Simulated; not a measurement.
**Ga3H (element-swapped structure): how the settings move a single-point run**

Question: which choices in the input matter for Ga3H (element-swapped structure)?

Program: an electronic-structure code. Level of theory: reference: DFT r2SCAN, plane waves, PAW, scalar-relativistic, no spin polarisation. These are calculated values, not measurements.

### Step 1. The starting structure

Symmetry: Pm-3m, No. 221, cubic system. The conventional cell has a = 3.817 Å, b = 3.817 Å, c = 3.817 Å, α = 90.00°, β = 90.00°, γ = 90.00°. Ga (site symmetry 4/mmm) has 8 Ga at 2.70 Å and 4 H at 2.70 Å as nearest neighbours. H (site symmetry m-3m) is surrounded by 12 Ga at 2.70 Å.

Structure file:

```cif
data_structure
_symmetry_space_group_name_H-M 'P 1'
_symmetry_Int_Tables_number 1
_cell_length_a 3.8171
_cell_length_b 3.8171
_cell_length_c 3.8171
_cell_angle_alpha 90.000
_cell_angle_beta 90.000
_cell_angle_gamma 90.000
_cell_volume 55.62
loop_
_atom_site_label
_atom_site_type_symbol
_atom_site_fract_x
_atom_site_fract_y
_atom_site_fract_z
_atom_site_occupancy
Ga1 Ga 0.00000 0.50000 0.50000 1
Ga2 Ga 0.50000 0.00000 0.50000 1
Ga3 Ga 0.50000 0.50000 0.00000 1
H1 H 0.00000 0.00000 0.00000 1
```

### Step 2. Reference

input.yaml

```yaml
crystal:
  lattice:
    - [3.817133, 0.0, 0.0]
    - [0.0, 3.817133, 0.0]
    - [0.0, 0.0, 3.817133]
  atoms:
    - { symbol: Ga, position: [0.0, 0.5, 0.5] }
    - { symbol: Ga, position: [0.5, 0.0, 0.5] }
    - { symbol: Ga, position: [0.5, 0.5, 0.0] }
    - { symbol: H, position: [0.0, 0.0, 0.0] }
  symmetry: { tolerance: 0.0003 }
kpoints:
  mp_grid: { grid: [5, 5, 5], shift: [0, 0, 0] }
magnetization:
  spin_polarized: false
scf:
  occupations: { method: methfessel_paxton, width: 0.0116 }
hamiltonian:
  pseudopotentials: { kind: paw }
  xc: r2scan
basis:
  ecutwfc: 500
output:
  forces: true
  stress: true
  eigenvalues: true
  write_density: true
  write_potential: true
  elf: true
  volumetric_format: npy
```

The run is started by

```bash
> dft run input.yaml --threads 1 --pin off --max-ram 2560MiB --backend cpu --events-out ev --progress --plain --runs-dir out
```

The program printed, shortened:

```text
Warning: RAYON_NUM_THREADS=1 ignored (pool sized by the plan → 1); use --threads N
[...]
Pseudopotentials: kind: paw
Pseudopotential: Ga, paw, valence charge 13, recommended cutoff 500 eV (meta_gga), Ga.paw
Pseudopotential: H, paw, valence charge 1, recommended cutoff 500 eV (meta_gga), H.paw
Functional definition: r2SCAN
[...]
Crystal: 4 atoms, lattice volume = 55.618 Å³
Basis set: ecut = 500 eV, 1365 PW (Γ), exchange–correlation on 120×120×120 points (64 copies of the dense FFT grid, shifted against one another)
Bands: 24, of which v1, the nominal top of the filled ones, is band 20 counted from 1 (19 counted from 0)
Symmetry: 48 space group operations
Space group: Pm-3m (ITA 221), of the structure as read, at distance tolerance 1.1e-3 Å
k-points: 10 of 125
[...]
SCF iter   1: F=—  HF=-11384.511103 eV  |F-HF|=—  |Δ(HF+E_count)|=         —  Δρ=1.02e-2  dr2=2.73e-2  dr2_τ=3.12e-3  ethr=1.77e-3  ⟨swp⟩=6.0  Hψ=1029  notcnv=0
[...]
SCF iter   7: F=-11384.540167 eV  HF=-11384.540167 eV  |F-HF|=6.15e-8  |Δ(HF+E_count)|=   2.58e-6  S|Δr|=    0.00e0  Δρ=1.23e-5  dr2=7.01e-8  dr2_τ=7.05e-10  ethr=2.50e-10  ⟨swp⟩=7.4  Hψ=1676  notcnv=0
[...]
SCF converged after 7 iterations
Stability not checked: this state was not tested for a lower state beside it, because cold or Methfessel-Paxton smearing, or corrected tetrahedra, fill the levels in a way that the test cannot read (fill_not_monotonic; see scf.lower_state_search)
Free energy (F): -11384.540167 eV
[...]
E sigma→0 (E₀):  -11384.540088 eV
Entropy (-TS):   -0.000315 eV (-0.079 meV/atom)
Fermi energy:    9.839579 eV
[...]
--- Forces (eV/Å), atoms counted from 1 ---
  atom   1  Ga     0.00000000     0.00000000    -0.00000000
  atom   2  Ga     0.00000000    -0.00000000     0.00000000
  atom   3  Ga     0.00000000    -0.00000000    -0.00000000
  atom   4  H     -0.00000000    -0.00000000     0.00000000
[...]
--- Stress (GPa, compression-positive) ---
        5.643324      -0.000000       0.000000
       -0.000000       5.643324       0.000000
        0.000000       0.000000       5.643324
  P = ⅓ Tr σ = 5.6433 GPa (56.433 kbar)
--- Band table (eV; the first three rows and the last of 10) ---
  k-point 0: bands = ["-5.9339", "-5.8663", "-5.8663", "-5.8663", "-5.6868", "-5.6868", "-5.4024", "-5.4024", "-5.4024", "-5.2746", "-5.2746", "-5.1962", "-5.1162", "-5.1162", "-5.1162", "-2.3884", "8.1262", "8.1262", "8.1262", "8.8308", "9.4776", "9.4776", "17.7380", "17.7380"]
[...]
```

It took 3.8 s on 1 thread of Arm Neoverse V1, shared host; peak memory 0.4 GiB.

### Step 3. Changing settings: pseudopotentials.kind nc, pseudopotentials.accuracy standard, ecutrho_ratio 8

Changes to input.yaml since step 2:

```diff
@@ -18,3 +18,3 @@
 hamiltonian:
-  pseudopotentials: { kind: paw }
+  pseudopotentials: { kind: nc, accuracy: standard }
   xc: r2scan
@@ -22,2 +22,3 @@
   ecutwfc: 500
+  ecutrho_ratio: 8
 output:
```

The run is started by

```bash
> dft run input.yaml --threads 1 --pin off --max-ram 2560MiB --backend cpu --events-out ev --progress --plain --runs-dir out
```

The program printed, shortened:

```text
Warning: basis.ecutwfc = 500 eV is below the records' recommended 1088.45545 eV, and the density's cutoff is lower with it unless basis.ecutrho_ratio is high enough to keep the records' density cutoff: compare with a run at a higher cutoff
Warning: basis.ecutrho_ratio = 8 (ecutrho = 4000 eV) is below the records' recommended 4353.821799 eV
Warning: hamiltonian.xc reads the kinetic-energy density τ on the library's norm-conserving files, and those of Ga, H were made for PBE. This build holds files of Ga, H that were made for r²SCAN, which a deck under this functional can read where it names no table [...]
Warning: RAYON_NUM_THREADS=1 ignored (pool sized by the plan → 1); use --threads N
[...]
Pseudopotentials: kind: nc
Pseudopotential: Ga, nc, valence charge 13, recommended cutoff 1088.45545 eV (normal), Ga.nc.paw (PseudoDojo's, or run here from an input of PseudoDojo's; its table is named by hamiltonian.pseudopotentials.accuracy)
Pseudopotential: H, nc, valence charge 1, recommended cutoff 979.609905 eV (normal), H.nc.paw (PseudoDojo's, or run here from an input of PseudoDojo's; its table is named by hamiltonian.pseudopotentials.accuracy)
[... 1 set-up line as earlier in the session ...]
[...]
k-points: 10 of 125
[...]
SCF iter   1: F=—  HF=-6203.950733 eV  |F-HF|=—  |Δ(HF+E_count)|=         —  Δρ=5.41e-1  dr2=4.80e1  dr2_τ=8.42e2  ethr=3.10e-3  ⟨swp⟩=5.1  Hψ=1147  notcnv=0
[...]
SCF iter   8: F=-6182.605801 eV  HF=-6182.605801 eV  |F-HF|=8.98e-9  |Δ(HF+E_count)|=   3.53e-8  S|Δr|=    0.00e0  Δρ=4.94e-6  dr2=1.14e-8  dr2_τ=3.19e-9  ethr=2.50e-10  ⟨swp⟩=11.2  Hψ=1869  notcnv=0
[...]
SCF converged after 8 iterations
Stability not checked: this state was not tested for a lower state beside it, because cold or Methfessel-Paxton smearing, or corrected tetrahedra, fill the levels in a way that the test cannot read (fill_not_monotonic; see scf.lower_state_search)
Free energy (F): -6182.605801 eV
[...]
E sigma→0 (E₀):  -6182.605649 eV
Entropy (-TS):   -0.000610 eV (-0.152 meV/atom)
Fermi energy:    11.289125 eV
[...]
--- Forces (eV/Å), atoms counted from 1 ---
  atom   1  Ga     0.00000000     0.00000000    -0.00000000
  atom   2  Ga     0.00000000    -0.00000000     0.00000000
  atom   3  Ga     0.00000000    -0.00000000     0.00000000
  atom   4  H     -0.00000000     0.00000000    -0.00000000
[...]
--- Stress (GPa, compression-positive) ---
        8.324525       0.000000       0.000000
        0.000000       8.324525      -0.000000
        0.000000       0.000000       8.324525
  P = ⅓ Tr σ = 8.3245 GPa (83.245 kbar)
--- Band table (eV; the first three rows and the last of 10) ---
[... band rows left out ...]
[...]
```

Run time: 4.1 s. Hardware: 1 thread of Arm Neoverse V1, shared host; peak memory 0.45 GiB.

After a change of potentials the difference of the totals has no physical meaning; the pressure goes from 5.6 to 8.3 GPa. The numerical grids changed too. The cutoff is far under what these potentials recommend, so these values carry a basis error that can be large.

### Step 4. Changing settings: xc pbesol

Changes to input.yaml since step 2:

```diff
@@ -19,3 +19,3 @@
   pseudopotentials: { kind: paw }
-  xc: r2scan
+  xc: pbesol
 basis:
@@ -26,5 +26 @@
   eigenvalues: true
-  write_density: true
-  write_potential: true
-  elf: true
-  volumetric_format: npy
```

The run is started by

```bash
> dft run input.yaml --threads 1 --pin off --max-ram 2560MiB --backend cpu --events-out ev --progress --plain --runs-dir out
```

The program printed, shortened:

```text
Warning: RAYON_NUM_THREADS=1 ignored (pool sized by the plan → 1); use --threads N
[...]
[... 1 set-up line as earlier in the session ...]
Pseudopotential: Ga, paw, valence charge 13, recommended cutoff 420 eV (normal), Ga.paw
Pseudopotential: H, paw, valence charge 1, recommended cutoff 420 eV (normal), H.paw
Functional definition: PBEsol
[...]
Crystal: 4 atoms, lattice volume = 55.618 Å³
Basis set: ecut = 500 eV, 1365 PW (Γ), exchange–correlation on 60×60×60 points (8 copies of the dense FFT grid, shifted against one another)
Bands: 24, of which v1, the nominal top of the filled ones, is band 20 counted from 1 (19 counted from 0)
[... 2 set-up lines as earlier in the session ...]
k-points: 10 of 125
[...]
SCF iter   1: F=—  HF=-11243.607273 eV  |F-HF|=—  |Δ(HF+E_count)|=         —  Δρ=4.24e-3  dr2=5.82e-3  ethr=1.77e-3  ⟨swp⟩=5.7  Hψ=1000  notcnv=0
[...]
SCF converged after 6 iterations
Stability not checked: this state was not tested for a lower state beside it, because cold or Methfessel-Paxton smearing, or corrected tetrahedra, fill the levels in a way that the test cannot read (fill_not_monotonic; see scf.lower_state_search)
Free energy (F): -11243.605075 eV
[...]
E sigma→0 (E₀):  -11243.605006 eV
Entropy (-TS):   -0.000277 eV (-0.069 meV/atom)
Fermi energy:    9.845368 eV
[...]
--- Forces (eV/Å), atoms counted from 1 ---
  atom   1  Ga     0.00000000     0.00000000     0.00000000
  atom   2  Ga     0.00000000    -0.00000000    -0.00000000
  atom   3  Ga     0.00000000    -0.00000000     0.00000000
  atom   4  H      0.00000000    -0.00000000     0.00000000
[...]
--- Stress (GPa, compression-positive) ---
        4.360183       0.000000       0.000000
        0.000000       4.360183       0.000000
        0.000000       0.000000       4.360183
  P = ⅓ Tr σ = 4.3602 GPa (43.602 kbar)
--- Band table (eV; the first three rows and the last of 10) ---
[... band rows left out ...]
[...]
```

It took 1.2 s on 1 thread of Arm Neoverse V1, shared host; peak memory 0.29 GiB.

A change of functional puts the total energy on another scale; the pressure goes from 5.6 to 4.4 GPa. At this fixed cell a lower pressure means that this functional prefers a smaller volume than the reference.

### Step 5. Changing settings: mixing.algorithm msr1, mixing.beta 0.7, mixing.ndim 2, n_extra_bands 32

Changes to input.yaml since step 2:

```diff
@@ -17,2 +17,4 @@
   occupations: { method: methfessel_paxton, width: 0.0116 }
+  mixing: { algorithm: msr1, beta: 0.7, ndim: 2 }
+  n_extra_bands: 32
 hamiltonian:
@@ -26,5 +28 @@
   eigenvalues: true
-  write_density: true
-  write_potential: true
-  elf: true
-  volumetric_format: npy
```

The run is started by

```bash
> dft run input.yaml --threads 1 --pin off --max-ram 2560MiB --backend cpu --events-out ev --progress --plain --runs-dir out
```

The program printed, shortened:

```text
Warning: RAYON_NUM_THREADS=1 ignored (pool sized by the plan → 1); use --threads N
scf.n_extra_bands = 32 over 20 filled bands (N_el = 40.0): the run solves 52 bands
[...]
[... 4 set-up lines as earlier in the session ...]
[...]
Crystal: 4 atoms, lattice volume = 55.618 Å³
Basis set: ecut = 500 eV, 1365 PW (Γ), exchange–correlation on 120×120×120 points (64 copies of the dense FFT grid, shifted against one another)
Bands: 52, of which v1, the nominal top of the filled ones, is band 20 counted from 1 (19 counted from 0)
[... 2 set-up lines as earlier in the session ...]
k-points: 10 of 125
[...]
SCF converged after 10 iterations
Stability not checked: this state was not tested for a lower state beside it, because cold or Methfessel-Paxton smearing, or corrected tetrahedra, fill the levels in a way that the test cannot read (fill_not_monotonic; see scf.lower_state_search)
Free energy (F): -11384.540167 eV
[...]
E sigma→0 (E₀):  -11384.540088 eV
Entropy (-TS):   -0.000315 eV (-0.079 meV/atom)
Fermi energy:    9.839587 eV
[...]
--- Forces (eV/Å), atoms counted from 1 ---
  atom   1  Ga     0.00000000    -0.00000000    -0.00000000
  atom   2  Ga     0.00000000    -0.00000000    -0.00000000
  atom   3  Ga     0.00000000     0.00000000     0.00000000
  atom   4  H     -0.00000000     0.00000000     0.00000000
[...]
--- Stress (GPa, compression-positive) ---
        5.643073      -0.000000       0.000000
        0.000000       5.643073      -0.000000
        0.000000      -0.000000       5.643073
  P = ⅓ Tr σ = 5.6431 GPa (56.431 kbar)
--- Band table (eV; the first three rows and the last of 10) ---
[...]
```

Run time: 4.8 s. Hardware: 1 thread of Arm Neoverse V1, shared host; peak memory 0.39 GiB.

With the changed mixing and band count the energy agrees within 0.5 meV/atom.

### Step 6. Variant: xc lda, accuracy low

Changes to input.yaml since step 2:

```diff
@@ -19,3 +19,3 @@
   pseudopotentials: { kind: paw }
-  xc: r2scan
+  xc: lda
 basis:
@@ -30 +30,2 @@
   volumetric_format: npy
+accuracy: low
```

The run is started by

```bash
> dft run input.yaml --threads 1 --pin off --max-ram 2560MiB --backend cpu --events-out ev --progress --plain --runs-dir out
```

The program printed, shortened:

```text
Warning: RAYON_NUM_THREADS=1 ignored (pool sized by the plan → 1); use --threads N
[...]
[... 3 set-up lines as earlier in the session ...]
Functional definition: SPW92
[...]
Crystal: 4 atoms, lattice volume = 55.618 Å³
Basis set: ecut = 500 eV, 1365 PW (Γ)
Bands: 24, of which v1, the nominal top of the filled ones, is band 20 counted from 1 (19 counted from 0)
[... 2 set-up lines as earlier in the session ...]
k-points: 10 of 125
[...]
SCF iter   1: F=—  HF=-11134.933406 eV  |F-HF|=—  |Δ(HF+E_count)|=         —  Δρ=1.08e-2  dr2=6.54e-2  ethr=1.77e-3  ⟨swp⟩=5.6  Hψ=994  notcnv=0
[...]
SCF iter   7: F=-11134.918422 eV  HF=-11134.918422 eV  |F-HF|=3.71e-8  |Δ(HF+E_count)|=   2.79e-7  S|Δr|=    0.00e0  Δρ=6.62e-6  dr2=1.41e-8  ethr=2.50e-10  ⟨swp⟩=8.5  Hψ=1622  notcnv=0
[...]
SCF converged after 7 iterations
Stability not checked: this state was not tested for a lower state beside it, because cold or Methfessel-Paxton smearing, or corrected tetrahedra, fill the levels in a way that the test cannot read (fill_not_monotonic; see scf.lower_state_search)
Free energy (F): -11134.918422 eV
[...]
E sigma→0 (E₀):  -11134.918352 eV
Entropy (-TS):   -0.000277 eV (-0.069 meV/atom)
Fermi energy:    9.657823 eV
[...]
--- Forces (eV/Å), atoms counted from 1 ---
  atom   1  Ga     0.00000000     0.00000000     0.00000000
  atom   2  Ga    -0.00000000    -0.00000000     0.00000000
  atom   3  Ga     0.00000000     0.00000000     0.00000000
  atom   4  H      0.00000000     0.00000000    -0.00000000
[...]
--- Stress (GPa, compression-positive) ---
        1.887714       0.000000       0.000000
        0.000000       1.887714       0.000000
        0.000000       0.000000       1.887714
  P = ⅓ Tr σ = 1.8877 GPa (18.877 kbar)
--- Band table (eV; the first three rows and the last of 10) ---
[... band rows left out ...]
[...]
```

Run time: 1.5 s. Hardware: 1 thread of Arm Neoverse V1, shared host; peak memory 0.29 GiB.

Total energies don't compare across a change of functional; the pressure goes from 5.6 to 1.9 GPa. The accuracy level changed too. Cost: 1.5 s against 3.8 s.

### Step 7. Side by side

| run | ending | energy change | pressure (GPa) | gap (eV) | force (eV/Å) | cycles | time |
| --- | --- | --- | --- | --- | --- | --- | --- |
| reference | converged | 0 | 5.6 | 0.00 | 0.00 | 7 | 3.8 s |
| 1: pseudopotentials.kind nc, pseudopotentials.accuracy standard, ecutrho_ratio 8 | converged | not comparable | 8.3 | 0.00 | 0.00 | 8 | 4.1 s |
| 2: xc pbesol | converged | not comparable | 4.4 | 0.00 | 0.00 | 6 | 1.2 s |
| 3: mixing.algorithm msr1, mixing.beta 0.7, mixing.ndim 2, n_extra_bands 32 | converged | 0.0 meV/atom | 5.6 | 0.00 | 0.00 | 10 | 4.8 s |
| 4: xc lda, accuracy low | converged | not comparable | 1.9 | 0.00 | 0.00 | 7 | 1.5 s |

Times don't compare one to one where runs were asked for different outputs or read a saved state (see the inputs); cycles may leave out searches for a lower state.

Residual by cycle in the longest SCF loop of each run; runs are numbered as in the table. The quantity is the density residual dr2, in eV.

| cycle | reference | run 1 | run 2 | run 3 | run 4 |
| --- | --- | --- | --- | --- | --- |
| 1 | 0.0273 | 48 | 0.00582 | 0.0268 | 0.0654 |
| 2 | 0.0041 | 7.52 | 0.00125 | 0.00567 | 0.00344 |
| 3 | 0.00195 | 0.107 | 2.6e-4 | 0.00129 | 0.0011 |
| 4 | 4.0e-5 | 0.00421 | 2.0e-5 | 1.1e-4 | 6.9e-6 |
| 5 | 1.4e-5 | 6.1e-4 | 1.8e-7 | 1.3e-5 | 1.2e-6 |
| 6 | 2.3e-6 | 1.7e-5 | 9.8e-9 | 7.7e-6 | 2.9e-7 |
| 7 | 7.0e-8 | 5.4e-7 | - | 1.2e-6 | 1.4e-8 |
| 8 | - | 1.1e-8 | - | 2.7e-7 | - |
| 9 | - | - | - | 7.9e-8 | - |
| 10 | - | - | - | 2.7e-8 | - |

What this shows: «mixing.algorithm msr1, mixing.beta 0.7, mixing.ndim 2, n_extra_bands 32» leaves the energy as it was. Run 1 ran under the cutoff that the potentials recommend, as the log warns, so basis error is mixed into its values, and swamps them where the cutoff is far short.

The reference has limits of its own: its mesh is coarse for a cell with so small a gap or none; the structure is made up and not relaxed.
